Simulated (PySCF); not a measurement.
# C2H11BNP (SMILES CN(C)[BH2-][PH3+]) at 6 levels

We compute a comparison of 6 runs (HF/6-31+G*, HF/cc-pVDZ, HF/def2-TZVP, BLYP/STO-3G, B3LYP/6-31G*, PBE0/def2-SVP) of C2H11BNP. Input form: a Python script.

The calculation is run with PySCF 2.14.0.

## Step 1: Starting point

C2H11BNP has 16 atoms, charge 0, and is taken as a singlet. As SMILES, `CN(C)[BH2-][PH3+]`. Geometry: relaxed at GFN2-xTB. This is one conformer, not always the lowest.

Bond lengths: C1–N2 1.444 Å, N2–C3 1.444 Å, N2–B4 1.533 Å, B4–P5 1.952 Å, C1–H6 1.097 Å, C1–H7 1.095 Å, C1–H8 1.091 Å, C3–H9 1.097 Å, C3–H10 1.095 Å, C3–H11 1.090 Å, B4–H12 1.180 Å, B4–H13 1.180 Å, P5–H14 1.375 Å, P5–H15 1.437 Å, P5–H16 1.375 Å. Some angles: C1–N2–C3 112.4°, C1–N2–B4 117.4°, C3–N2–B4 117.5°, N2–B4–P5 78.7°, N2–C1–H6 112.0°, N2–C1–H7 110.4°, N2–C1–H8 109.1°, N2–C3–H9 112.0°, N2–C3–H10 110.4°, N2–C3–H11 109.1°.

## Step 2: Energy and forces at HF/6-31+G(d) (spherical functions) (run 1)

File calc.py:

```python
from pyscf import gto

system = gto.M(
    atom='''
C      0.430890     1.495460    -0.528310
N      0.307240     0.129420    -0.076460
C      1.364150    -0.715320    -0.581240
B     -0.150200    -0.097290     1.368890
P     -1.708120    -0.724350     0.373250
H      1.304810     1.994610    -0.092710
H      0.520090     1.530730    -1.618670
H     -0.460180     2.050900    -0.233870
H      2.338820    -0.454740    -0.151190
H      1.433110    -0.631400    -1.670430
H      1.145480    -1.752530    -0.325200
H      0.369650    -0.984530     1.948040
H     -0.404240     0.870090     1.995110
H     -1.331830    -1.690900    -0.529540
H     -3.014330    -1.275210     0.609750
H     -2.145340     0.255060    -0.487430
''',
    verbose=4,
    basis='6-31+g*',
    charge=0,
    max_memory=1860,
)

hf = system.RHF()
hf.conv_tol = 1e-10
hf.kernel()
if not hf.converged:
    hf = hf.newton().run(hf.mo_coeff, hf.mo_occ)

etot = hf.e_tot
print('E = %.10f Eh' % etot)
grad = hf.nuc_grad_method().kernel()
dip = hf.dip_moment()
pop, q = hf.mulliken_pop()
```

The run is started by

```sh
$ OMP_NUM_THREADS=1 python calc.py
```

The log of the run:

```text
PySCF version 2.14.0

[... 72 lines left out ...]
converged SCF energy = -501.939799611085
[... 12 lines left out ...]
Dipole moment(X, Y, Z, Debye): -1.05368, -0.39590, -1.78649
[... 133 lines left out ...]
charge of   15H =      0.01030
```

Wall time 17 s (1 thread of Intel Xeon 6975P-C (Granite Rapids), shared host); peak memory 0.29 GiB.

## Step 3: Energy and forces at HF/cc-pVDZ (run 2)

File run.py:

```python
import pyscf.grad
from pyscf import gto

system = gto.M(
    atom='''
C    0.430890   1.495460  -0.528310
N    0.307240   0.129420  -0.076460
C    1.364150  -0.715320  -0.581240
B   -0.150200  -0.097290   1.368890
P   -1.708120  -0.724350   0.373250
H    1.304810   1.994610  -0.092710
H    0.520090   1.530730  -1.618670
H   -0.460180   2.050900  -0.233870
H    2.338820  -0.454740  -0.151190
H    1.433110  -0.631400  -1.670430
H    1.145480  -1.752530  -0.325200
H    0.369650  -0.984530   1.948040
H   -0.404240   0.870090   1.995110
H   -1.331830  -1.690900  -0.529540
H   -3.014330  -1.275210   0.609750
H   -2.145340   0.255060  -0.487430
''',
    spin=0,
    basis='cc-pvdz',
    max_memory=1860,
    verbose=4,
)

mf = system.RHF()
mf.conv_tol = 1e-10
mf.kernel()
if not mf.converged:
    mf = mf.newton().run(mf.mo_coeff, mf.mo_occ)

energy = mf.e_tot
print('Final energy', energy)
grad = mf.Gradients().kernel()
mf.analyze()
```

The run is started by

```sh
$ OMP_NUM_THREADS=1 python run.py
```

The log of the run:

```text
PySCF version 2.14.0

[... 102 lines left out ...]
MO #9   energy= -5.4183105188052   occ= 2
[... 23 lines left out ...]
MO #33  energy= 0.267519143233415  occ= 0
[... 23 lines left out ...]
MO #57  energy= 0.843383136777477  occ= 0
[... 23 lines left out ...]
MO #81  energy= 1.53211632011215   occ= 0
[... 23 lines left out ...]
MO #105 energy= 2.19024008817374   occ= 0
[... 23 lines left out ...]
MO #129 energy= 3.07337077065753   occ= 0
[... 148 lines left out ...]
Dipole moment(X, Y, Z, Debye): -1.02423, -0.37999, -1.95576
```

Wall time 19 s (1 thread of Intel Xeon 6975P-C (Granite Rapids), shared host); peak memory 0.38 GiB.

Run 3 isn't shown in full; the table further down has it.

## Step 4: Energy and forces at BLYP/STO-3G (run 4)

File input.xyz:

```xyz
16

C      0.430890     1.495460    -0.528310
N      0.307240     0.129420    -0.076460
C      1.364150    -0.715320    -0.581240
B     -0.150200    -0.097290     1.368890
P     -1.708120    -0.724350     0.373250
H      1.304810     1.994610    -0.092710
H      0.520090     1.530730    -1.618670
H     -0.460180     2.050900    -0.233870
H      2.338820    -0.454740    -0.151190
H      1.433110    -0.631400    -1.670430
H      1.145480    -1.752530    -0.325200
H      0.369650    -0.984530     1.948040
H     -0.404240     0.870090     1.995110
H     -1.331830    -1.690900    -0.529540
H     -3.014330    -1.275210     0.609750
H     -2.145340     0.255060    -0.487430
```

File job.py:

```python
import pyscf.grad
from pyscf import gto, dft

mol = gto.Mole()
mol.atom = 'input.xyz'
mol.charge = 0
mol.max_memory = 1860
mol.basis = 'sto-3g'
mol.verbose = 3
mol.build()

mf = dft.RKS(mol)
mf.xc = 'blyp'
mf.grids.level = 5
mf.conv_tol = 1e-10
mf.kernel()
if not mf.converged:
    mf = mf.newton().run(mf.mo_coeff, mf.mo_occ)

etot = mf.e_tot
print(f'total energy: {etot:.8f} hartree')
grad = mf.Gradients().kernel()
mf.analyze()
```

The run is started by

```sh
$ OMP_NUM_THREADS=1 python job.py
```

The log of the run:

```text
converged SCF energy = -497.752006872313
[... 14 lines left out ...]
MO #5   energy= -6.27485569735998  occ= 2
[... 6 lines left out ...]
MO #12  energy= -0.583823675770741 occ= 2
[... 6 lines left out ...]
MO #19  energy= -0.304207568268166 occ= 2
[... 6 lines left out ...]
MO #26  energy= 0.1798233213749    occ= 0
[... 6 lines left out ...]
MO #33  energy= 0.41350155127697   occ= 0
[... 6 lines left out ...]
MO #40  energy= 0.577187415362214  occ= 0
[... 17 lines left out ...]
Dipole moment(X, Y, Z, Debye): -1.82300, -0.70979, -2.11659
```

Run time: 14 s. Hardware: 1 thread of Intel Xeon 6975P-C (Granite Rapids), shared host; peak memory 0.46 GiB.

Run 5 isn't shown in full; the table further down has it.

## Step 5: Energy and gradient at PBE0/def2-SVP (run 6)

File job.py:

```python
import pyscf.grad
from pyscf import gto, dft

mol = gto.M(
    atom=[
    ('C', (0.430890, 1.495460, -0.528310)),
    ('N', (0.307240, 0.129420, -0.076460)),
    ('C', (1.364150, -0.715320, -0.581240)),
    ('B', (-0.150200, -0.097290, 1.368890)),
    ('P', (-1.708120, -0.724350, 0.373250)),
    ('H', (1.304810, 1.994610, -0.092710)),
    ('H', (0.520090, 1.530730, -1.618670)),
    ('H', (-0.460180, 2.050900, -0.233870)),
    ('H', (2.338820, -0.454740, -0.151190)),
    ('H', (1.433110, -0.631400, -1.670430)),
    ('H', (1.145480, -1.752530, -0.325200)),
    ('H', (0.369650, -0.984530, 1.948040)),
    ('H', (-0.404240, 0.870090, 1.995110)),
    ('H', (-1.331830, -1.690900, -0.529540)),
    ('H', (-3.014330, -1.275210, 0.609750)),
    ('H', (-2.145340, 0.255060, -0.487430)),
],
    verbose=4,
    spin=0,
    max_memory=1860,
    basis='def2-svp',
)

ks = dft.RKS(mol, xc='pbe0')
ks.grids.level = 5
ks.conv_tol = 1e-10
ks.kernel()
if not ks.converged:
    ks = ks.newton().run(ks.mo_coeff, ks.mo_occ)

e_tot = ks.e_tot
print(f'total energy: {e_tot:.8f} hartree')
grad = ks.Gradients().kernel()
ks.analyze()
```

The run is started by

```sh
$ OMP_NUM_THREADS=1 python job.py
```

The log of the run:

```text
PySCF version 2.14.0

[... 114 lines left out ...]
MO #9   energy= -4.77913261828463  occ= 2
[... 23 lines left out ...]
MO #33  energy= 0.146216598447158  occ= 0
[... 23 lines left out ...]
MO #57  energy= 0.66068594391134   occ= 0
[... 23 lines left out ...]
MO #81  energy= 1.40543917346332   occ= 0
[... 23 lines left out ...]
MO #105 energy= 2.016367576814     occ= 0
[... 23 lines left out ...]
MO #129 energy= 3.18552749559257   occ= 0
[... 148 lines left out ...]
Dipole moment(X, Y, Z, Debye): -0.77701, -0.27472, -2.07322
```

It took 49 s on 1 thread of Intel Xeon 6975P-C (Granite Rapids), shared host; peak memory 1.4 GiB.

## Step 6: The series

```csv
run,level,integration grid,energy (Eh),dipole moment (D),HOMO energy (eV),LUMO energy (eV),wall time
1,HF/6-31+G* (spherical functions),–,-501.939800,2.11,-8.87,1.54,17 s
2,HF/cc-pVDZ,–,-501.969723,2.24,-8.78,4.39,19 s
3,HF/def2-TZVP,–,-502.036120,2.16,-8.89,3.43,3 min
4,BLYP/STO-3G,5,-497.752007,2.88,-1.44,4.89,14 s
5,B3LYP/6-31G* (spherical functions),5,-503.753664,2.08,-5.50,1.07,35 s
6,PBE0/def2-SVP,5,-503.197964,2.23,-5.84,1.29,49 s
```

## Step 7: Outcome

| quantity | value |
| --- | --- |
| run 6: total energy | -503.19796 Eh |
| run 6: dipole moment | 2.23 D |
| run 6: HOMO energy | -5.84 eV |
| run 6: LUMO energy | 1.29 eV |
| run 6: HOMO–LUMO gap | 7.13 eV |
| run 6: largest force on an atom | 1.165 eV/Å |

The dipole moment (its size) runs from 2.08 D (B3LYP/6-31G*) to 2.88 D (BLYP/STO-3G). The two ends differ in method and basis. The HOMO–LUMO gap runs from 6.33 eV (BLYP/STO-3G) to 13.16 eV (HF/cc-pVDZ). Totals of different functionals can't be ranked against each other. In run 4 the basis is minimal, so the values are rough. All runs together took 5.2 min, the longest 3 min.
